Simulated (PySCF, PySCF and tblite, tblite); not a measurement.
# C₅H₁₀O₂: a scan of ring puckering, part 2 of 4

PySCF and tblite. Atoms count from 0. Earlier steps stand in the parts before.

### Step 9. Shieldings, coordinate held at 7.7: PBE0/pcSseg-1 in chloroform

Job settings and geometry (Å):

```
{"job": {"kind": "nmr", "xc": "PBE0", "basis": "pcSseg-1", "solvent": "chloroform", "every": 1, "pop": false}, "charge": 0, "multiplicity": 1}
C      2.467341     0.059143    -0.023283
O      1.507072    -0.450716     0.868652
C      0.337924    -0.943443     0.260997
C     -0.549862     0.141842    -0.346388
C     -1.997226    -0.285692    -0.616578
O     -2.469844     0.498449     0.478465
C     -1.183393     1.091554     0.679108
H      2.693788    -0.663803    -0.816383
H      3.364109     0.240376     0.566207
H      2.144715     1.000611    -0.481022
H      0.591383    -1.681184    -0.517684
H     -0.204644    -1.448532     1.064503
H     -0.051479     0.627606    -1.185728
H     -2.220131    -1.348429    -0.489832
H     -2.407961     0.063293    -1.569247
H     -0.830574     0.980385     1.706881
H     -1.178802     2.149107     0.397999
```

Output:

```text
coarse grid: 13808 points
cycle   1  E = -346.3455503891  dE =  9.249e-01  |g| = 7.130e-01  |ddm| = 3.473e+00
cycle   2  E = -346.2499879161  dE =  9.556e-02  |g| = 1.034e+00  |ddm| = 1.343e+00
cycle   3  E = -346.4370098971  dE = -1.870e-01  |g| = 7.243e-02  |ddm| = 8.554e-01
cycle   4  E = -346.4378947133  dE = -8.848e-04  |g| = 2.824e-02  |ddm| = 6.326e-02
cycle   5  E = -346.4380778457  dE = -1.831e-04  |g| = 6.674e-03  |ddm| = 2.704e-02
cycle   6  E = -346.4380868540  dE = -9.008e-06  |g| = 1.390e-03  |ddm| = 5.498e-03
final grid: 132176 points
cycle   7  E = -346.5040518259  dE = -3.346e-05  |g| = 1.465e-02  |ddm| = 3.186e-02
cycle   8  E = -346.5040075312  dE =  4.429e-05  |g| = 2.168e-02  |ddm| = 2.137e-02
cycle   9  E = -346.5040916380  dE = -8.411e-05  |g| = 1.350e-03  |ddm| = 1.311e-02
cycle  10  E = -346.5040920382  dE = -4.002e-07  |g| = 1.423e-04  |ddm| = 1.214e-03
cycle  11  E = -346.5040920421  dE = -3.957e-09  |g| = 4.988e-05  |ddm| = 1.794e-04
cycle  12  E = -346.5040920425  dE = -3.905e-10  |g| = 2.547e-05  |ddm| = 5.712e-05
converged SCF energy = -346.5040920425

GIAO shielding tensors (ppm)
atom      isotropic    diamagn.    paramagn.     s11        s22        s33       span
  0 C      128.441     245.481    -117.039     92.466    109.243    183.616     91.150
  1 O      323.007     395.818     -72.812    300.642    314.802    353.576     52.933
  2 C      108.434     244.431    -135.998     78.412     92.563    154.325     75.913
  3 C      153.804     246.485     -92.681    136.438    147.759    177.216     40.779
  4 C      112.500     248.385    -135.885     84.735     90.049    162.718     77.983
  5 O      336.184     399.207     -63.024    266.228    360.534    381.788    115.560
  6 C      109.800     248.361    -138.562     84.427     87.126    157.846     73.419
  7 H       28.726      29.050      -0.324     25.133     26.343     34.704      9.570
  8 H       27.915      28.115      -0.200     23.926     25.487     34.332     10.406
  9 H       28.206      30.572      -2.367     23.490     27.086     34.040     10.550
 10 H       28.057      30.898      -2.841     24.169     28.401     31.602      7.432
 11 H       27.357      30.713      -3.356     22.906     27.170     31.995      9.089
 12 H       28.384      32.202      -3.818     23.210     30.490     31.453      8.243
 13 H       27.465      29.991      -2.525     24.203     26.376     31.817      7.614
 14 H       26.642      29.499      -2.857     23.513     25.718     30.695      7.182
 15 H       27.104      30.757      -3.653     23.515     27.096     30.700      7.185
 16 H       26.638      30.202      -3.565     23.512     26.306     30.095      6.583
```

Run time: 30 s. Hardware: 1 thread of Arm Neoverse N1, shared host; peak memory 0.87 GiB.

Key values: HOMO -7.11 eV, LUMO 1.53 eV; dipole 3.28 D.

### Step 10. Shieldings, coordinate held at 34.4: PBE0/pcSseg-1 in chloroform

Job settings and geometry (Å):

```
{"job": {"kind": "nmr", "xc": "PBE0", "basis": "pcSseg-1", "solvent": "chloroform", "every": 1, "pop": false}, "charge": 0, "multiplicity": 1}
C      2.481511     0.020675     0.002035
O      1.498856    -0.452182     0.889397
C      0.330654    -0.939645     0.276010
C     -0.510044     0.137264    -0.393369
C     -1.973260    -0.250460    -0.602424
O     -2.190847     0.045756     0.778545
C     -1.219190     1.086099     0.637624
H      2.694365    -0.714102    -0.784000
H      3.378518     0.181389     0.597167
H      2.192540     0.967946    -0.466302
H      0.582813    -1.709406    -0.471588
H     -0.247128    -1.397090     1.082837
H      0.014810     0.601495    -1.232237
H     -2.211774    -1.287168    -0.852164
H     -2.513415     0.438593    -1.257603
H     -0.698099     1.308803     1.568397
H     -1.636543     1.985105     0.179544
```

Output:

```text
coarse grid: 13808 points
cycle   1  E = -346.3340815225  dE =  9.613e-01  |g| = 7.077e-01  |ddm| = 3.477e+00
cycle   2  E = -346.2329233233  dE =  1.012e-01  |g| = 1.042e+00  |ddm| = 1.371e+00
cycle   3  E = -346.4247424586  dE = -1.918e-01  |g| = 7.229e-02  |ddm| = 8.912e-01
cycle   4  E = -346.4255914198  dE = -8.490e-04  |g| = 2.988e-02  |ddm| = 6.150e-02
cycle   5  E = -346.4257837528  dE = -1.923e-04  |g| = 7.752e-03  |ddm| = 2.734e-02
cycle   6  E = -346.4257940651  dE = -1.031e-05  |g| = 2.501e-03  |ddm| = 6.369e-03
cycle   7  E = -346.4257951682  dE = -1.103e-06  |g| = 3.280e-04  |ddm| = 1.802e-03
final grid: 132176 points
cycle   8  E = -346.4913737825  dE = -3.279e-05  |g| = 1.467e-02  |ddm| = 3.221e-02
cycle   9  E = -346.4913305118  dE =  4.327e-05  |g| = 2.156e-02  |ddm| = 2.178e-02
cycle  10  E = -346.4914140782  dE = -8.357e-05  |g| = 1.500e-03  |ddm| = 1.341e-02
cycle  11  E = -346.4914145664  dE = -4.883e-07  |g| = 1.486e-04  |ddm| = 1.348e-03
cycle  12  E = -346.4914145696  dE = -3.162e-09  |g| = 8.098e-05  |ddm| = 1.839e-04
cycle  13  E = -346.4914145707  dE = -1.076e-09  |g| = 2.771e-05  |ddm| = 7.974e-05
cycle  14  E = -346.4914145708  dE = -1.313e-10  |g| = 5.028e-06  |ddm| = 2.021e-05
converged SCF energy = -346.4914145708

GIAO shielding tensors (ppm)
atom      isotropic    diamagn.    paramagn.     s11        s22        s33       span
  0 C      128.172     245.241    -117.069     92.283    109.067    183.165     90.881
  1 O      323.462     395.686     -72.224    295.638    319.050    355.697     60.059
  2 C      112.745     244.292    -131.547     80.787     95.393    162.054     81.267
  3 C      142.477     245.088    -102.611    120.055    148.068    159.308     39.253
  4 C      112.614     252.035    -139.421     81.792    102.835    153.216     71.424
  5 O      289.133     400.472    -111.339    193.891    330.569    342.940    149.050
  6 C      109.468     251.432    -141.964     79.870     99.762    148.770     68.900
  7 H       28.667      28.987      -0.320     25.212     26.130     34.658      9.446
  8 H       27.860      28.038      -0.178     23.891     25.376     34.312     10.421
  9 H       28.110      30.477      -2.368     23.520     26.839     33.970     10.450
 10 H       27.895      30.790      -2.895     23.345     28.351     31.990      8.645
 11 H       26.931      30.086      -3.155     22.287     27.267     31.239      8.951
 12 H       28.903      32.155      -3.252     23.209     29.649     33.850     10.641
 13 H       28.087      30.453      -2.366     24.857     25.328     34.077      9.219
 14 H       27.014      30.353      -3.340     24.173     26.010     30.857      6.685
 15 H       27.673      31.108      -3.434     24.028     26.244     32.748      8.720
 16 H       27.114      30.897      -3.783     24.343     26.414     30.586      6.243
```

Run time: 31 s. Hardware: 1 thread of Arm Neoverse N1, shared host; peak memory 0.87 GiB.

Key values: HOMO -7.25 eV, LUMO 1.67 eV; dipole 3.43 D.

### Step 11. Shieldings, coordinate held at -28.8: PBE0/pcSseg-1 in chloroform

Job settings and geometry (Å):

```
{"job": {"kind": "nmr", "xc": "PBE0", "basis": "pcSseg-1", "solvent": "chloroform", "every": 1, "pop": false}, "charge": 0, "multiplicity": 1}
C      2.499472     0.099457    -0.068920
O      1.557736    -0.459140     0.813732
C      0.397943    -0.967534     0.198099
C     -0.557369     0.105229    -0.313267
C     -2.022751    -0.256251    -0.575612
O     -2.389212     1.056478    -0.145703
C     -1.233165     1.067918     0.698437
H      2.756913    -0.604204    -0.870294
H      3.385846     0.307863     0.527199
H      2.143005     1.033074    -0.516254
H      0.668497    -1.640077    -0.632133
H     -0.096330    -1.556135     0.976567
H     -0.144339     0.664747    -1.150131
H     -2.401262    -1.021370     0.110481
H     -2.341355    -0.467366    -1.597699
H     -1.430664     0.593437     1.663640
H     -0.819198     2.066947     0.833725
```

Output:

```text
coarse grid: 13808 points
cycle   1  E = -346.3405498487  dE =  9.352e-01  |g| = 7.078e-01  |ddm| = 3.483e+00
cycle   2  E = -346.2453798224  dE =  9.517e-02  |g| = 1.030e+00  |ddm| = 1.356e+00
cycle   3  E = -346.4308078446  dE = -1.854e-01  |g| = 7.476e-02  |ddm| = 8.741e-01
cycle   4  E = -346.4317563394  dE = -9.485e-04  |g| = 2.986e-02  |ddm| = 6.911e-02
cycle   5  E = -346.4319582839  dE = -2.019e-04  |g| = 7.279e-03  |ddm| = 2.960e-02
cycle   6  E = -346.4319677423  dE = -9.458e-06  |g| = 2.471e-03  |ddm| = 6.387e-03
final grid: 132176 points
cycle   7  E = -346.4977892064  dE = -3.172e-05  |g| = 1.513e-02  |ddm| = 3.162e-02
cycle   8  E = -346.4977378321  dE =  5.137e-05  |g| = 2.290e-02  |ddm| = 2.313e-02
cycle   9  E = -346.4978311690  dE = -9.334e-05  |g| = 1.311e-03  |ddm| = 1.449e-02
cycle  10  E = -346.4978315456  dE = -3.767e-07  |g| = 1.667e-04  |ddm| = 1.171e-03
cycle  11  E = -346.4978315509  dE = -5.219e-09  |g| = 6.413e-05  |ddm| = 1.936e-04
cycle  12  E = -346.4978315515  dE = -6.480e-10  |g| = 2.868e-05  |ddm| = 6.849e-05
converged SCF energy = -346.4978315515

GIAO shielding tensors (ppm)
atom      isotropic    diamagn.    paramagn.     s11        s22        s33       span
  0 C      127.867     245.223    -117.356     91.452    108.466    183.683     92.231
  1 O      324.060     395.839     -71.780    297.458    318.343    356.378     58.920
  2 C      111.716     243.729    -132.013     84.104     94.922    156.121     72.017
  3 C      142.040     244.628    -102.588    101.992    157.776    166.352     64.360
  4 C      110.613     251.345    -140.732     80.584     96.195    155.061     74.476
  5 O      305.545     401.415     -95.870    243.905    332.919    339.810     95.904
  6 C      106.911     250.728    -143.818     78.997     91.444    150.292     71.295
  7 H       28.677      28.849      -0.173     25.117     26.314     34.598      9.481
  8 H       27.896      28.118      -0.221     23.950     25.444     34.295     10.345
  9 H       27.990      30.504      -2.513     23.551     26.881     33.539      9.988
 10 H       28.388      30.609      -2.222     24.315     28.873     31.976      7.661
 11 H       27.698      30.475      -2.777     23.005     28.151     31.937      8.932
 12 H       27.831      31.773      -3.942     24.682     28.887     29.924      5.242
 13 H       27.336      30.724      -3.388     24.296     27.442     30.270      5.973
 14 H       27.494      29.927      -2.433     24.426     25.317     32.739      8.313
 15 H       27.222      31.171      -3.949     23.995     27.698     29.972      5.976
 16 H       27.262      30.740      -3.478     24.007     26.002     31.778      7.771
```

Wall time 29 s (1 thread of Arm Neoverse N1, shared host); peak memory 0.87 GiB.

In short: HOMO -7.10 eV, LUMO 1.53 eV; dipole 2.34 D.

### Step 12. Shieldings, coordinate held at -15.2: PBE0/pcSseg-1 in chloroform

Job settings and geometry (Å):

```
{"job": {"kind": "nmr", "xc": "PBE0", "basis": "pcSseg-1", "solvent": "chloroform", "every": 1, "pop": false}, "charge": 0, "multiplicity": 1}
C      2.489382     0.081761    -0.052967
O      1.532878    -0.445251     0.833259
C      0.370339    -0.949933     0.221206
C     -0.567035     0.126652    -0.318539
C     -2.021297    -0.271726    -0.600037
O     -2.493023     0.882382     0.096021
C     -1.209411     1.087623     0.694335
H      2.731710    -0.636009    -0.846623
H      3.379399     0.275543     0.542897
H      2.155973     1.019487    -0.510109
H      0.635676    -1.642204    -0.594449
H     -0.137142    -1.515029     1.008431
H     -0.118691     0.655975    -1.159184
H     -2.326847    -1.195493    -0.096544
H     -2.350946    -0.289749    -1.640598
H     -1.177512     0.716497     1.723322
H     -0.903887     2.134872     0.666415
```

Output:

```text
coarse grid: 13808 points
cycle   1  E = -346.3452080203  dE =  9.223e-01  |g| = 7.113e-01  |ddm| = 3.477e+00
cycle   2  E = -346.2513479599  dE =  9.386e-02  |g| = 1.029e+00  |ddm| = 1.331e+00
cycle   3  E = -346.4361655019  dE = -1.848e-01  |g| = 7.363e-02  |ddm| = 8.452e-01
cycle   4  E = -346.4370910906  dE = -9.256e-04  |g| = 2.867e-02  |ddm| = 6.662e-02
cycle   5  E = -346.4372809339  dE = -1.898e-04  |g| = 6.710e-03  |ddm| = 2.805e-02
cycle   6  E = -346.4372898226  dE = -8.889e-06  |g| = 1.715e-03  |ddm| = 5.689e-03
final grid: 132176 points
cycle   7  E = -346.5032128068  dE = -3.301e-05  |g| = 1.472e-02  |ddm| = 3.155e-02
cycle   8  E = -346.5031670784  dE =  4.573e-05  |g| = 2.190e-02  |ddm| = 2.165e-02
cycle   9  E = -346.5032529962  dE = -8.592e-05  |g| = 1.345e-03  |ddm| = 1.341e-02
cycle  10  E = -346.5032533913  dE = -3.951e-07  |g| = 1.459e-04  |ddm| = 1.186e-03
cycle  11  E = -346.5032533954  dE = -4.048e-09  |g| = 5.579e-05  |ddm| = 1.756e-04
cycle  12  E = -346.5032533959  dE = -4.954e-10  |g| = 2.679e-05  |ddm| = 6.225e-05
converged SCF energy = -346.5032533959

GIAO shielding tensors (ppm)
atom      isotropic    diamagn.    paramagn.     s11        s22        s33       span
  0 C      127.892     245.272    -117.379     91.337    108.464    183.876     92.538
  1 O      323.676     395.903     -72.227    299.915    316.409    354.705     54.790
  2 C      108.643     243.839    -135.196     80.372     92.543    153.015     72.643
  3 C      150.398     245.813     -95.415    117.969    159.413    173.812     55.843
  4 C      111.120     249.420    -138.300     81.532     90.620    161.207     79.675
  5 O      328.546     400.042     -71.496    268.897    351.856    364.885     95.987
  6 C      107.767     249.265    -141.499     80.687     86.413    156.199     75.512
  7 H       28.704      28.915      -0.211     25.100     26.369     34.643      9.544
  8 H       27.905      28.106      -0.201     23.930     25.473     34.311     10.381
  9 H       28.089      30.515      -2.426     23.536     26.921     33.809     10.274
 10 H       28.240      30.731      -2.491     24.384     28.639     31.697      7.313
 11 H       27.527      30.622      -3.096     23.036     27.521     32.023      8.987
 12 H       27.746      31.915      -4.169     24.094     29.337     29.807      5.713
 13 H       27.102      30.374      -3.272     23.827     27.138     30.341      6.514
 14 H       27.114      29.602      -2.488     24.155     25.485     31.703      7.548
 15 H       26.889      30.948      -4.059     23.417     27.398     29.853      6.436
 16 H       26.975      30.443      -3.468     23.831     26.209     30.884      7.054
```

It took 29 s on 1 thread of Arm Neoverse N1, shared host; peak memory 0.87 GiB.

In short: HOMO -7.18 eV, LUMO 1.49 eV; dipole 2.81 D.

### Step 13. Shieldings, coordinate held at 0: PBE0/pcSseg-1 in chloroform

Job settings and geometry (Å):

```
{"job": {"kind": "nmr", "xc": "PBE0", "basis": "pcSseg-1", "solvent": "chloroform", "every": 1, "pop": false}, "charge": 0, "multiplicity": 1}
C      2.475112     0.066703    -0.031420
O      1.513131    -0.444972     0.857780
C      0.347049    -0.943650     0.248610
C     -0.559806     0.138263    -0.336174
C     -2.007690    -0.285129    -0.614351
O     -2.504904     0.633112     0.358801
C     -1.190536     1.093205     0.685757
H      2.704924    -0.655731    -0.824255
H      3.369245     0.249286     0.561758
H      2.153203     1.008266    -0.489195
H      0.605917    -1.665684    -0.543070
H     -0.182062    -1.470366     1.047682
H     -0.075402     0.636625    -1.176467
H     -2.249518    -1.321546    -0.359834
H     -2.384456    -0.057438    -1.615629
H     -0.928900     0.889273     1.727322
H     -1.072894     2.160349     0.479353
```

Output:

```text
coarse grid: 13808 points
cycle   1  E = -346.3455777188  dE =  9.210e-01  |g| = 7.134e-01  |ddm| = 3.472e+00
cycle   2  E = -346.2509426182  dE =  9.464e-02  |g| = 1.032e+00  |ddm| = 1.334e+00
cycle   3  E = -346.4370393066  dE = -1.861e-01  |g| = 7.260e-02  |ddm| = 8.448e-01
cycle   4  E = -346.4379341593  dE = -8.949e-04  |g| = 2.812e-02  |ddm| = 6.417e-02
cycle   5  E = -346.4381167948  dE = -1.826e-04  |g| = 6.603e-03  |ddm| = 2.714e-02
cycle   6  E = -346.4381257099  dE = -8.915e-06  |g| = 1.330e-03  |ddm| = 5.466e-03
final grid: 132176 points
cycle   7  E = -346.5039384488  dE = -3.163e-05  |g| = 1.488e-02  |ddm| = 3.068e-02
cycle   8  E = -346.5038926880  dE =  4.576e-05  |g| = 2.202e-02  |ddm| = 2.154e-02
cycle   9  E = -346.5039793899  dE = -8.670e-05  |g| = 1.355e-03  |ddm| = 1.329e-02
cycle  10  E = -346.5039797925  dE = -4.025e-07  |g| = 1.406e-04  |ddm| = 1.210e-03
cycle  11  E = -346.5039797963  dE = -3.869e-09  |g| = 4.810e-05  |ddm| = 1.654e-04
cycle  12  E = -346.5039797967  dE = -3.633e-10  |g| = 2.453e-05  |ddm| = 5.512e-05
converged SCF energy = -346.5039797967

GIAO shielding tensors (ppm)
atom      isotropic    diamagn.    paramagn.     s11        s22        s33       span
  0 C      128.221     245.410    -117.189     91.963    108.909    183.791     91.828
  1 O      323.017     395.867     -72.850    300.873    314.598    353.582     52.709
  2 C      107.670     244.178    -136.508     78.256     91.952    152.801     74.545
  3 C      154.295     246.513     -92.218    132.171    152.111    178.603     46.433
  4 C      112.003     248.189    -136.186     83.846     89.043    163.121     79.275
  5 O      338.925     399.103     -60.179    272.980    362.276    381.517    108.537
  6 C      108.951     248.287    -139.336     83.688     85.268    157.897     74.209
  7 H       28.722      29.006      -0.284     25.112     26.375     34.679      9.567
  8 H       27.912      28.109      -0.197     23.918     25.495     34.322     10.404
  9 H       28.179      30.553      -2.374     23.504     27.028     34.004     10.500
 10 H       28.106      30.837      -2.731     24.308     28.449     31.560      7.251
 11 H       27.403      30.737      -3.334     22.971     27.187     32.051      9.080
 12 H       28.110      32.116      -4.006     23.399     30.244     30.687      7.288
 13 H       27.271      30.040      -2.769     23.991     26.633     31.189      7.198
 14 H       26.738      29.436      -2.698     23.704     25.610     30.901      7.196
 15 H       26.954      30.790      -3.836     23.400     27.179     30.283      6.883
 16 H       26.695      30.234      -3.539     23.599     26.271     30.217      6.618
```

Run time: 29 s. Hardware: 1 thread of Arm Neoverse N1, shared host; peak memory 0.97 GiB.

In short: HOMO -7.12 eV, LUMO 1.50 eV; dipole 3.17 D.

### Step 14. Shieldings, coordinate held at 15.1: PBE0/pcSseg-1 in chloroform

Job settings and geometry (Å):

```
{"job": {"kind": "nmr", "xc": "PBE0", "basis": "pcSseg-1", "solvent": "chloroform", "every": 1, "pop": false}, "charge": 0, "multiplicity": 1}
C      2.466353     0.048774    -0.013909
O      1.500333    -0.451672     0.876983
C      0.330255    -0.938878     0.266963
C     -0.539580     0.147931    -0.361843
C     -1.988229    -0.282857    -0.615850
O     -2.411328     0.360054     0.586524
C     -1.181989     1.088006     0.669338
H      2.687244    -0.675703    -0.807298
H      3.364159     0.222451     0.576201
H      2.153113     0.993445    -0.471706
H      0.579883    -1.691367    -0.498732
H     -0.227042    -1.422993     1.072874
H     -0.030158     0.624091    -1.200353
H     -2.198614    -1.354827    -0.610907
H     -2.440663     0.180925    -1.498847
H     -0.753771     1.072345     1.673000
H     -1.303150     2.120465     0.326302
```

Output:

```text
coarse grid: 13808 points
cycle   1  E = -346.3454249639  dE =  9.317e-01  |g| = 7.115e-01  |ddm| = 3.474e+00
cycle   2  E = -346.2487510609  dE =  9.667e-02  |g| = 1.035e+00  |ddm| = 1.353e+00
cycle   3  E = -346.4366597125  dE = -1.879e-01  |g| = 7.242e-02  |ddm| = 8.676e-01
cycle   4  E = -346.4375366784  dE = -8.770e-04  |g| = 2.858e-02  |ddm| = 6.262e-02
cycle   5  E = -346.4377224405  dE = -1.858e-04  |g| = 6.827e-03  |ddm| = 2.711e-02
cycle   6  E = -346.4377315958  dE = -9.155e-06  |g| = 1.611e-03  |ddm| = 5.613e-03
final grid: 132176 points
cycle   7  E = -346.5037343770  dE = -3.373e-05  |g| = 1.480e-02  |ddm| = 3.152e-02
cycle   8  E = -346.5036883381  dE =  4.604e-05  |g| = 2.202e-02  |ddm| = 2.151e-02
cycle   9  E = -346.5037748599  dE = -8.652e-05  |g| = 1.343e-03  |ddm| = 1.329e-02
cycle  10  E = -346.5037752575  dE = -3.976e-07  |g| = 1.469e-04  |ddm| = 1.215e-03
cycle  11  E = -346.5037752616  dE = -4.130e-09  |g| = 5.255e-05  |ddm| = 1.782e-04
cycle  12  E = -346.5037752621  dE = -4.302e-10  |g| = 2.656e-05  |ddm| = 6.036e-05
converged SCF energy = -346.5037752621

GIAO shielding tensors (ppm)
atom      isotropic    diamagn.    paramagn.     s11        s22        s33       span
  0 C      128.510     245.472    -116.962     92.696    109.358    183.477     90.780
  1 O      323.057     395.795     -72.737    299.743    315.615    353.814     54.072
  2 C      109.565     244.668    -135.103     78.800     93.359    156.535     77.735
  3 C      151.778     246.241     -94.462    136.361    145.444    173.530     37.169
  4 C      112.780     249.150    -136.369     84.562     92.493    161.286     76.724
  5 O      328.211     399.616     -71.406    253.727    353.696    377.209    123.482
  6 C      110.591     248.843    -138.252     84.237     90.272    157.263     73.027
  7 H       28.715      29.061      -0.346     25.161     26.282     34.702      9.541
  8 H       27.908      28.105      -0.197     23.925     25.459     34.341     10.416
  9 H       28.210      30.569      -2.359     23.498     27.071     34.061     10.563
 10 H       28.009      30.950      -2.941     23.970     28.370     31.687      7.717
 11 H       27.296      30.639      -3.343     22.814     27.200     31.873      9.059
 12 H       28.647      32.246      -3.599     23.157     30.498     32.285      9.128
 13 H       27.677      30.042      -2.365     24.414     26.107     32.509      8.095
 14 H       26.618      29.643      -3.026     23.414     25.838     30.600      7.186
 15 H       27.293      30.780      -3.487     23.653     26.979     31.248      7.595
 16 H       26.660      30.254      -3.595     23.516     26.348     30.115      6.599
```

Run time: 30 s. Hardware: 1 thread of Arm Neoverse N1, shared host; peak memory 0.87 GiB.

This run: HOMO -7.12 eV, LUMO 1.56 eV; dipole 3.36 D.

(Part 2 of 4 ends here.)
